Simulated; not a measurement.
# HoAlTe3: from a guess to a relaxed structure, part 2 of 2

Where does this trial cell of HoAlTe3 go when cell and atoms are let free?

DFT PBE, scalar-relativistic, plane waves, PAW; 4f electrons in the core of a trivalent norm-conserving potential.

### 4 Relaxation on the finer mesh

The end of the coarse run is made exact in the group found at a tolerance of 0.06 Å and reduced to its primitive cell.

The input, input.yaml:

```yaml
crystal:
  lattice:
    - [5.3274391731, 0.0, 0.0]
    - [0.0, 5.3274391731, 0.0]
    - [0.0, 0.0, 5.3274391731]
  atoms:
    - { symbol: Ho, position: [0.0, 0.0, 0.0] }
    - { symbol: Al, position: [0.5, 0.5, 0.5] }
    - { symbol: Te, position: [0.5, 0.5, 0.0] }
    - { symbol: Te, position: [0.0, 0.5, 0.5] }
    - { symbol: Te, position: [0.5, 0.0, 0.5] }
basis:
  ecutwfc: 690
kpoints:
  mp_grid: { grid: [8, 8, 8] }
hamiltonian:
  xc: pbe
  pseudopotentials:
    kind: paw
    paw: { Ho: "pseudopotentials/pbe/nc/lanthanide_3plus/Ho.nc.paw" }
scf:
  occupations: { method: gaussian, width: 0.1 }
output:
  forces: true
  stress: true
  eigenvalues: true
relax:
  adjacent_minimum: "off"
  f_tol: 0.01
  max_steps: 80
  cell: { stress_tol: 0.05 }
```

The run is started by

```bash
$ dft run input.yaml --threads 1 --pin off --max-ram 2560MiB --backend cpu --events-out ev --progress --plain --runs-dir out
```

The program printed (excerpt; [...] marks lines left out):

```text
Warning: RAYON_NUM_THREADS=1 ignored (pool sized by the plan → 1); use --threads N
Ho: read from a norm-conserving record beside PAW files; such a site has no one-centre terms, and under a hybrid no exact exchange with its core (scaled_semilocal), whatever hamiltonian.pseudopotentials.frozen_core_exchange says
[...]
Pseudopotentials: kind: paw
Pseudopotential: Ho, nc, valence charge 11, recommended cutoff 680.284656 eV (normal), <dir>
Pseudopotential: Al, paw, valence charge 3, recommended cutoff 420 eV (normal), Al.paw
Pseudopotential: Te, paw, valence charge 16, recommended cutoff 420 eV (normal), Te.paw
Functional definition: PBE
[...]
Crystal: 5 atoms, lattice volume = 151.201 Å³
Basis set: ecut = 690 eV, 6235 PW (Γ), exchange–correlation on 96×96×96 points (8 copies of the dense FFT grid, shifted against one another)
[...]
--- Stress (GPa, compression-positive) ---
       -0.000910      -0.000000      -0.000000
       -0.000000      -0.000910      -0.000000
       -0.000000      -0.000000      -0.000910
  P = ⅓ Tr σ = -0.0009 GPa (-0.009 kbar)
--- Band table (eV; the first three rows and the last of 35) ---
[...]
--- Relaxed structure (3 steps of the walk, 3 accepted, 1 SCFs on fresh bases) ---
  F+E_penalty+E_count = -22679.99576567 eV   max|allowed force component| = 1.085e-29 eV/Å   (the final SCF, on the basis selected at the relaxed cell)
  cell:  # Å, volume = 150.1565 Å³
    - [5.315139809702115, -2.9691419975969883e-34, 9.62964972193618e-35]
    - [-2.9691419975969883e-34, 5.315139809702115, 0.0]
    - [9.62964972193618e-35, 0.0, 5.315139809702115]
  atoms:
    - { symbol: Ho, position: [2.3535897822780817e-38, 4.707179567049526e-38, -8.219817362019563e-49] }
    - { symbol: Al, position: [0.5, 0.5, 0.5] }
    - { symbol: Te, position: [0.5, 0.5, -1.3631100021470198e-49] }
    - { symbol: Te, position: [-9.414359133307211e-37, 0.5, 0.5] }
    - { symbol: Te, position: [0.5, 9.414359133167412e-38, 0.5] }
```

Run time: 92 s. Hardware: 1 thread of Arm Neoverse V1, shared host; peak memory 0.64 GiB.

Step by step:

| step | energy from step 1 (eV/cell) | largest force component (eV/Å) | pressure (GPa) | volume (Å³) |
| --- | --- | --- | --- | --- |
| 1 | 0.0000 | 0.0000 | -0.35 | 151.20 |
| 2 | -0.0011 | 0.0000 | 0.07 | 149.94 |
| 3 | -0.0011 | 0.0000 | 0.00 | 150.16 |
| 4 | -0.0011 | 0.0000 | 0.00 | 150.16 |

Step 1 is the start. Step 4 repeats the geometry before it on a plane-wave basis chosen anew for that cell, so its energy need not be comparable with the rows above.

|  | before | after | change |
| --- | --- | --- | --- |
| a (Å) | 5.327 | 5.315 | -0.2 % |
| b (Å) | 5.327 | 5.315 | -0.2 % |
| c (Å) | 5.327 | 5.315 | -0.2 % |
| volume (Å³/atom) | 30.24 | 30.03 | -0.7 % |
| shortest distance (Å) | 2.664 | 2.658 | -0.2 % |
| space group (0.01 Å) | Pm-3m | Pm-3m | same |

Forces and stress were held to the start's 48 operations: a distortion of lower symmetry was not tested.

### 5 Changing settings: n_extra_bands 16, accuracy high, ecutwfc left out

The input, input.yaml:

```yaml
crystal:
  lattice:
    - [5.3151398097, 0.0, 0.0]
    - [0.0, 5.3151398097, 0.0]
    - [0.0, 0.0, 5.3151398097]
  atoms:
    - { symbol: Ho, position: [0.0, 0.0, 0.0] }
    - { symbol: Al, position: [0.5, 0.5, 0.5] }
    - { symbol: Te, position: [0.5, 0.5, 0.0] }
    - { symbol: Te, position: [0.0, 0.5, 0.5] }
    - { symbol: Te, position: [0.5, 0.0, 0.5] }
kpoints:
  mp_grid: { grid: [8, 8, 8] }
hamiltonian:
  xc: pbe
  pseudopotentials:
    kind: paw
    paw: { Ho: "pseudopotentials/pbe/nc/lanthanide_3plus/Ho.nc.paw" }
scf:
  occupations: { method: gaussian, width: 0.1 }
  n_extra_bands: 16
output:
  forces: true
  eigenvalues: true
  stress: true
accuracy: high
```

The run is started by

```bash
$ dft run input.yaml --threads 1 --pin off --max-ram 2560MiB --backend cpu --events-out ev --progress --plain --runs-dir out
```

The program printed (excerpt; [...] marks lines left out):

```text
Warning: RAYON_NUM_THREADS=1 ignored (pool sized by the plan → 1); use --threads N
Ho: read from a norm-conserving record beside PAW files; such a site has no one-centre terms, and under a hybrid no exact exchange with its core (scaled_semilocal), whatever hamiltonian.pseudopotentials.frozen_core_exchange says
scf.n_extra_bands = 16 over 31 filled bands (N_el = 62.0): the run solves 47 bands
[...]
Pseudopotentials: kind: paw
Pseudopotential: Ho, nc, valence charge 11, recommended cutoff 680.284656 eV (normal), <dir>
Pseudopotential: Al, paw, valence charge 3, recommended cutoff 420 eV (normal), Al.paw
Pseudopotential: Te, paw, valence charge 16, recommended cutoff 420 eV (normal), Te.paw
Functional definition: PBE
[...]
Crystal: 5 atoms, lattice volume = 150.156 Å³
[...]
SCF iter  11: F=-22679.995727 eV  HF=-22679.995727 eV  |F-HF|=3.64e-12  |Δ(HF+E_count)|=  4.00e-11  Δρ=6.38e-8  dr2=6.04e-12  ethr=1.00e-12  ⟨swp⟩=5.0  Hψ=5469  notcnv=0
[...]
SCF converged after 11 iterations
Free energy (F): -22679.995727 eV
[...]
E sigma→0 (E₀):  -22679.989706 eV
Entropy (-TS):   -0.012041 eV (-2.408 meV/atom)
Fermi energy:    9.037167 eV
[...]
--- Forces (eV/Å), atoms counted from 1 ---
  atom   1  Ho    -0.00000000     0.00000000    -0.00000000
  atom   2  Al     0.00000000     0.00000000     0.00000000
  atom   3  Te     0.00000000     0.00000000     0.00000000
  atom   4  Te     0.00000000     0.00000000     0.00000000
  atom   5  Te     0.00000000    -0.00000000     0.00000000
[...]
--- Stress (GPa, compression-positive) ---
       -0.000937       0.000000       0.000000
       -0.000000      -0.000937       0.000000
       -0.000000       0.000000      -0.000937
  P = ⅓ Tr σ = -0.0009 GPa (-0.009 kbar)
--- Band table (eV; the first three rows and the last of 35) ---
[...]
```

It took 35 s on 1 thread of Arm Neoverse V1, shared host; peak memory 0.69 GiB.

| run | ending | energy change | pressure (GPa) | gap (eV) | force (eV/Å) | cycles | time |
| --- | --- | --- | --- | --- | --- | --- | --- |
| step 4 | converged | 0 | 0.0 | 0.00 | 0.00 | - | 92 s |
| variant | converged | 0.0 meV/atom | 0.0 | 0.00 | 0.00 | 11 | 35 s |

Changing the band count, accuracy level and cutoff hardly moves the energy: 0.0 meV/atom.

### 6 Outcome

The summary covers parts 1 to 2. Changes of volume or cell count from the first structure of part 1.

```
                              quantity                                                                      value
symmetry at the end (tolerance 0.05 Å)                                                space group Pm-3m (No. 221)
                     conventional cell  a = 5.315 Å, b = 5.315 Å, c = 5.315 Å, α = 90.00°, β = 90.00°, γ = 90.00°
                                volume                                                              30.03 Å³/atom
              energy over the elements                                                              -0.25 eV/atom
                       gap on the mesh                                                               none (metal)
```

What this shows: The space group Pm-3m (No. 221) is kept, and the volume per atom grows by 11.7 % from the first guess. It lies below the elements, which doesn't yet make it stable: competing phases were not computed in this session. No finished test with a distortion of lower symmetry is shown, so the end may be a saddle point. Spin-orbit coupling is left out for Ho, Te. The lanthanide's 4f electrons sit in the core of its potential, so it is trivalent by construction and shows no f bands or moments.

